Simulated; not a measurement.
# RbGdS2 (001): surface energy and levels, part 3 of 4

This session takes RbGdS2 and sets out to find the bulk's equilibrium cell, then cut the (001) surface, relax it and get its surface energy and levels.

DFT PBE, scalar-relativistic, plane waves, PAW. Earlier steps stand in the parts before.

**6. Changed: xc_grid 3, mp_grid.grid [14, 14, 14], scf.algorithm density_mixing**

Input file input.yaml:

```yaml
crystal:
  lattice:
    - [2.0658694592, 1.1927302883, 7.6737077612]
    - [-2.0658694592, 1.1927302883, 7.6737077612]
    - [0.0, -2.3854605768, 7.6737077612]
  atoms:
    - { symbol: Rb, position: [0.5, 0.5, 0.5] }
    - { symbol: Gd, position: [0.0, 0.0, 0.0], spin: 7.59 }
    - { symbol: S, position: [0.2690459013, 0.2690459013, 0.2690459013] }
    - { symbol: S, position: [0.7309540987, 0.7309540987, 0.7309540987] }
basis:
  ecutwfc: 420
  xc_grid: 3
kpoints:
  mp_grid: { grid: [14, 14, 14] }
hamiltonian:
  xc: pbe
scf:
  occupations: { method: gaussian, width: 0.02 }
  algorithm: density_mixing
output:
  forces: true
  eigenvalues: true
  stress: true
magnetization:
  spin_polarized: true
```

Launch:

```console
dft run input.yaml --threads 2 --pin off --max-ram 5632MiB --backend cpu --events-out ev --progress --plain --runs-dir out
```

What it wrote:

```text
Warning: RAYON_NUM_THREADS=2 ignored (pool sized by the plan → 2); use --threads N
basis.fft_grid_basis auto: the FFT boxes are laid along the combinations [[1, 0, -1], [0, 1, -1], [0, 0, 1]] of the cell's own vectors, 4.132, 4.132 and 8.036 Å long. The dense box has 30×30×54 points. Along the cell's own vectors, as sized, it would have 54×54×54, 3.24 times as many. Of the 12 symmetry operations that the crystal satisfies within crystal.symmetry.tolerance (time reversal apart; of a slab, those that keep its plane) the dense box along the cell's own vectors carries 12, and the one as laid loses 8 of those. basis.fft_grid_basis: typed keeps the cell's own vectors: state it where this run's energies or levels are differenced outside the engine with another run's, or held beside a run that keeps those vectors.
Engine: dft, x86_64-unknown-linux-gnu
Pseudopotentials: kind: paw
Pseudopotential: Rb, paw, valence charge 9, recommended cutoff 420 eV (normal), Rb.paw
Pseudopotential: Gd, paw, valence charge 18, recommended cutoff 420 eV (normal), Gd.paw
Pseudopotential: S, paw, valence charge 6, recommended cutoff 420 eV (normal), S.paw
Functional definition: PBE
  parameter kappa = 0.804
  parameter beta = 0.06672455060314922
  exchange = pbe_x(kappa = kappa, mu = beta*pi^2/3)
  correlation = pbe_c(beta = beta)
Crystal: 4 atoms, lattice volume = 113.449 Å³
Basis set: ecut = 420 eV, 2209 PW (Γ), FFT grids on a1−a3, a2−a3, a3, exchange–correlation on 90×90×162 points (27 copies of the dense FFT grid, shifted against one another)
Bands: 28, of which v1, the nominal top of the filled ones, is band 20 counted from 1 (19 counted from 0)
Symmetry: 12 space group operations
Space group: R-3m (ITA 166), of the structure as read, at distance tolerance 4.8e-5 Å
Magnetic group: BNS 166.97 (UNI 1327), of the structure as read, at distance tolerance 4.8e-5 Å
k-points: 288 of 2744
Non-local potential: Rb, projectors of the file, l = 0: 3, l = 1: 2, l = 2: 2
Non-local potential: Gd, projectors of the file, l = 0: 3, l = 1: 2, l = 2: 2, l = 3: 3
Non-local potential: S, projectors of the file, l = 0: 2, l = 1: 2, l = 2: 2
PAW form: soft (Blöchl's): semilocal exchange-correlation on the pseudo side does not see the compensation charge
PAW one-centre angular grid: Rb, 110 points (default); XC on 64 Gauss nodes
PAW one-centre angular grid: Gd, 590 points (default); XC on 64 Gauss nodes
PAW one-centre angular grid: S, 110 points (default); XC on 64 Gauss nodes
Initial density: superposition of atomic densities (chi_scale 0.1, normalization cell, long waves kept (reshape's long-wave potential 0.09 eV rms))
Starting moments: Σ|m| = 7.59 μB on 1 of 4 sites
Initial wavefunctions: pseudopotential atomic-orbital guess
Functional: x = pbe(κ = 0.804, μ = 0.2195149727645171), c = pbe(β = 0.06672455060314922)
iter 1 solved again at ethr=2.08e-3 eV; its pass at ethr=3.10e-3 eV (dr2=8.10e-1 eV) is discarded
SCF iter   1: F=—  HF=-14411.033599 eV  |F-HF|=—  |Δ(HF+E_count)|=         —  Δρ=1.95e-2 (↑1.95e-2 ↓1.60e-2)  dr2=8.16e-1  dr2_m=1.70e-1  M=7.000 μB ∫|m|=7.000 μB  β_m=0.30  ethr=2.08e-3  ⟨swp⟩=1.0  Hψ=92560  notcnv=0
Mixer restart at iter 1: flushing history
preconditioner: auto → Resta (q_TF=auto, 2.284 Å⁻¹)  ε∞=5.2  [insulator: Δε(μ)=0.626 eV  Ē_g=9.651 eV  σ=0.020 eV  W_gap=1.00  n_scr=28 (ndim 8)  ℏωp=19.7 eV  f_vac=0.000  D(μ)=0.00/eV (n_scr^D=0)  ε∞_Penn≈5.2]
spin=Collinear: Resta preconditioning applied to the charge; magnetization (m = ρ↑ − ρ↓) channel mixes plain (no charge-response kernel on spin).
SCF iter   2: F=—  HF=-14410.923431 eV  |F-HF|=—  |Δ(HF+E_count)|=   1.10e-1  Δρ=1.42e-2 (↑1.25e-2 ↓1.42e-2)  dr2=3.55e-1  dr2_m=1.07e-1  M=7.000 μB ∫|m|=7.001 μB  β_m=0.58  ethr=2.08e-3  ⟨swp⟩=2.9  Hψ=22532  notcnv=0
SCF iter   3: F=—  HF=-14411.103448 eV  |F-HF|=—  |Δ(HF+E_count)|=   1.80e-1  Δρ=5.55e-3 (↑5.55e-3 ↓5.46e-3)  dr2=4.39e-2  dr2_m=2.21e-2  M=7.000 μB ∫|m|=7.006 μB  β_m=0.65  ethr=9.11e-4  ⟨swp⟩=2.7  Hψ=34097  notcnv=0  defer=297
SCF iter   4: F=—  HF=-14411.159828 eV  |F-HF|=—  |Δ(HF+E_count)|=   5.64e-2  Δρ=2.19e-3 (↑1.41e-3 ↓2.19e-3)  dr2=1.55e-2  dr2_m=4.53e-4  M=7.000 μB ∫|m|=7.027 μB  β_m=0.74  ethr=1.12e-4  ⟨swp⟩=3.0  Hψ=35855  notcnv=0  defer=375
SCF iter   5: F=—  HF=-14411.164489 eV  |F-HF|=—  |Δ(HF+E_count)|=   4.66e-3  Δρ=7.55e-4 (↑2.66e-4 ↓7.55e-4)  dr2=1.25e-3  dr2_m=1.28e-4  M=7.000 μB ∫|m|=7.036 μB  β_m=0.86  ethr=3.98e-5  ⟨swp⟩=3.1  Hψ=36464  notcnv=0  defer=481
SCF iter   6: F=—  HF=-14411.165691 eV  |F-HF|=—  |Δ(HF+E_count)|=   1.20e-3  Δρ=1.09e-4 (↑1.09e-4 ↓8.63e-5)  dr2=5.20e-5  dr2_m=1.94e-6  M=7.000 μB ∫|m|=7.041 μB  β_m=0.93  ethr=3.19e-6  ⟨swp⟩=2.7  Hψ=34811  notcnv=0  defer=530
SCF iter   7: F=—  HF=-14411.165773 eV  |F-HF|=—  |Δ(HF+E_count)|=   8.22e-5  Δρ=3.61e-5 (↑2.24e-5 ↓3.61e-5)  dr2=6.63e-6  dr2_m=1.63e-7  M=7.000 μB ∫|m|=7.042 μB  β_m=0.97  ethr=1.33e-7  ⟨swp⟩=2.0  Hψ=30036  notcnv=0  defer=537
SCF iter   8: F=—  HF=-14411.165782 eV  |F-HF|=—  |Δ(HF+E_count)|=   8.24e-6  Δρ=1.10e-5 (↑1.10e-5 ↓9.54e-6)  dr2=8.23e-7  dr2_m=3.76e-9  M=7.000 μB ∫|m|=7.042 μB  β_m=0.98  ethr=1.70e-8  ⟨swp⟩=2.0  Hψ=25658  notcnv=0  defer=538
SCF iter   9: F=—  HF=-14411.165783 eV  |F-HF|=—  |Δ(HF+E_count)|=   1.69e-6  Δρ=4.42e-6 (↑2.50e-6 ↓4.42e-6)  dr2=1.10e-7  dr2_m=3.87e-9  M=7.000 μB ∫|m|=7.042 μB  β_m=0.99  ethr=2.11e-9  ⟨swp⟩=2.0  Hψ=24418  notcnv=0  defer=538
iter 10 met the thresholds in force, and the SCF goes on: an eigenvalue changes by 0.19 meV, over its tolerance of 0.06 meV (output.eigenvalues, Limitations)
SCF iter  10: F=-14411.165783 eV  HF=-14411.165783 eV  |F-HF|=1.03e-9  |Δ(HF+E_count)|=   7.53e-8  Δρ=1.33e-6 (↑7.55e-7 ↓1.33e-6)  dr2=4.98e-9  dr2_m=2.54e-10  M=7.000 μB ∫|m|=7.042 μB  β_m=1.00  ethr=2.56e-10  ⟨swp⟩=9.2  Hψ=69311  notcnv=0
iter 11 met the thresholds in force, and the SCF goes on: an eigenvalue changes by 0.08 meV, over its tolerance of 0.05 meV (output.eigenvalues, Limitations)
SCF iter  11: F=-14411.165783 eV  HF=-14411.165783 eV  |F-HF|=1.16e-10  |Δ(HF+E_count)|=   2.38e-9  Δρ=2.46e-7 (↑2.37e-7 ↓2.46e-7)  dr2=3.99e-10  dr2_m=1.98e-12  M=7.000 μB ∫|m|=7.042 μB  β_m=1.00  ethr=1.28e-11  ⟨swp⟩=1.1  Hψ=45151  notcnv=0
Mixer restart at iter 11: flushing history
SCF iter  12: F=-14411.165783 eV  HF=-14411.165783 eV  |F-HF|=1.22e-9  |Δ(HF+E_count)|=  5.64e-10  Δρ=3.99e-7 (↑3.99e-7 ↓3.99e-7)  dr2=7.56e-10  dr2_m=3.61e-12  M=7.000 μB ∫|m|=7.042 μB  ethr=1.02e-12  ⟨swp⟩=1.0  Hψ=45792  notcnv=0
SCF 1 converged in 12 iterations: F = -14411.165783 eV  dr2 = 7.56e-10
SCF converged after 12 iterations
an eigenvalue changed by more than its tolerance at an iteration that met the thresholds in force, so the SCF went on 2 times, its first undamped step at iteration 11: the last check found none over its tolerance
Magnetization: 7.0000 μB (23.0000 up, 16.0000 down)
Absolute magnetization: 7.0419 μB (∫|ρ↑−ρ↓|, with the PAW one-centre terms)
Spin contamination: 0.0100 ħ² per cell (⟨S²⟩ above its minimum at these occupations)
Per-site moments (μB) at R_I (Å): [(0.000643577351369586, 1.3832798016538215), (6.900342435457351, 1.1579963219616527), (-0.0054219871407975425, 1.1579963219616527), (-0.005421987140798078, 1.1579963219616531)]
Free energy (F): -14411.165783 eV
Harris-Foulkes:  -14411.165783 eV  (|F-HF|=1.22e-9)
Internal energy: -14411.165783 eV  (E = F + TS)
E sigma→0 (E₀):  -14411.165783 eV
Fermi energy:    7.199400 eV
--- Per-component energies (eV) ---
  E_band       = -156.130649
  E_kinetic    = 809.836787
  E_local      = -3696.659585  (includes V_loc(G=0)·N_el)
  E_nonlocal   = 519.525424
  E_hartree    = 1464.907334
  E_xc         = -560.292219
  E_vxc        = -567.522237  (∫ρ·V_xc dr)
  E_paw        = -10268.429665  (= ΣΔE_a)
  E_vpaw       = -151.124596  (= ΣTr[D̂ρ^β])
  E_aug_tail   = 0.000003  (compensation charges beyond the density's cutoff)
  E_ewald      = -2680.053863
  E_smearing   = -0.000000  (= −TS)
  E_closure    = -0.000000  (closes the sum)
  Σ components = -14411.165783   (vs F -14411.165783, Δ=0.00e0)
--- Forces (eV/Å), atoms counted from 1 ---
  atom   1  Rb    -0.00000000    -0.00000000     0.00000000
  atom   2  Gd     0.00000000     0.00000000    -0.00000000
  atom   3  S      0.00000000    -0.00000000     0.00213879
  atom   4  S      0.00000000     0.00000000    -0.00213879
  max |Σ_I F_I| component: 6.57e-32 eV/Å
--- Stress (GPa, compression-positive) ---
        0.032137       0.000000       0.000000
        0.000000       0.032137      -0.000000
        0.000000      -0.000000       0.034136
  P = ⅓ Tr σ = 0.0328 GPa (0.328 kbar)
--- Band table (eV; the first three rows and the last of 576) ---
  k-point 0 ↑: bands = ["-37.5699", "-19.6426", "-15.0553", "-14.8903", "-14.8903", "-4.9912", "-4.7084", "-3.6047", "-3.6047", "-3.1810", "2.8748", "2.8748", "2.9127", "2.9231", "2.9475", "2.9475", "2.9979", "3.4587", "4.5450", "4.5450", "6.1123", "6.3323", "6.3323", "9.5684", "9.5686", "9.5686", "9.8274", "11.6733"]
  k-point 1 ↑: bands = ["-37.5696", "-19.6406", "-15.0529", "-14.9006", "-14.8924", "-4.9683", "-4.6966", "-3.6220", "-3.6104", "-3.2016", "2.8743", "2.8773", "2.9145", "2.9238", "2.9409", "2.9471", "2.9936", "3.5243", "4.5138", "4.5695", "6.0939", "6.1261", "6.2657", "9.5414", "9.6779", "9.6797", "9.9943", "11.4439"]
  k-point 2 ↑: bands = ["-37.5686", "-19.6352", "-15.0461", "-14.9293", "-14.8981", "-4.9027", "-4.6696", "-3.6659", "-3.6264", "-3.2562", "2.8736", "2.8841", "2.9176", "2.9268", "2.9294", "2.9464", "2.9826", "3.6943", "4.4352", "4.6349", "5.5952", "6.1009", "6.1116", "9.4178", "9.9307", "9.9605", "10.4157", "11.3402"]
  k-point 287 ↓: bands = ["-34.5192", "-19.6424", "-12.8974", "-12.6691", "-12.6691", "-5.2088", "-4.1850", "-3.6040", "-3.6040", "-3.4003", "3.9944", "4.7290", "4.7290", "5.0755", "5.8960", "5.8960", "8.0664", "8.1555", "8.1555", "8.2555", "8.3624", "8.4740", "8.4740", "10.3060", "10.3060", "10.3999", "10.6287", "11.7629"]
```

Run time: 1.8 min. Hardware: 2 threads of Intel Xeon Platinum 8259CL at 2.50GHz (Skylake/Cascade Lake), shared host; peak memory 1.4 GiB.

| run | ending | energy change | pressure (GPa) | gap (eV) | abs. moment (μB) | force (eV/Å) | cycles | time |
| --- | --- | --- | --- | --- | --- | --- | --- | --- |
| step 5 | converged | 0 | 0.0 | 1.73 | 7.04 | 0.00 | 12 | 46 s |
| variant | converged | 0.0 meV/atom | 0.0 | 1.73 | 7.04 | 0.00 | 12 | 1.8 min |

Changing the numerical grids, k-point mesh and solver leaves the energy as it was (0.0 meV/atom).

Its energy with the smearing taken to zero: -3602.7914 eV/atom.

**7. Cutting the (001) slab**

Planes are indexed in the bulk's conventional cell (R-3m (No. 166)), a = 4.132 Å, b = 4.132 Å, c = 23.021 Å, α = 90.00°, β = 90.00°, γ = 120.00°.

Cut from the relaxed bulk: a (001) slab, 13.9 Å thick as cut, with 15 Å of vacuum; its outer planes are Gd (top) and S (bottom).

The slab as cut. Its planes from the bottom up:

| plane | atoms per cell | height over the lowest (Å) |
| --- | --- | --- |
| 1 | S | 0.00 |
| 2 | Rb | 2.36 |
| 3 | S | 4.71 |
| 4 | Gd | 6.19 |
| 5 | S | 7.67 |
| 6 | Rb | 10.03 |
| 7 | S | 12.39 |
| 8 | Gd | 13.87 |

(Part 3 of 4 ends here.)
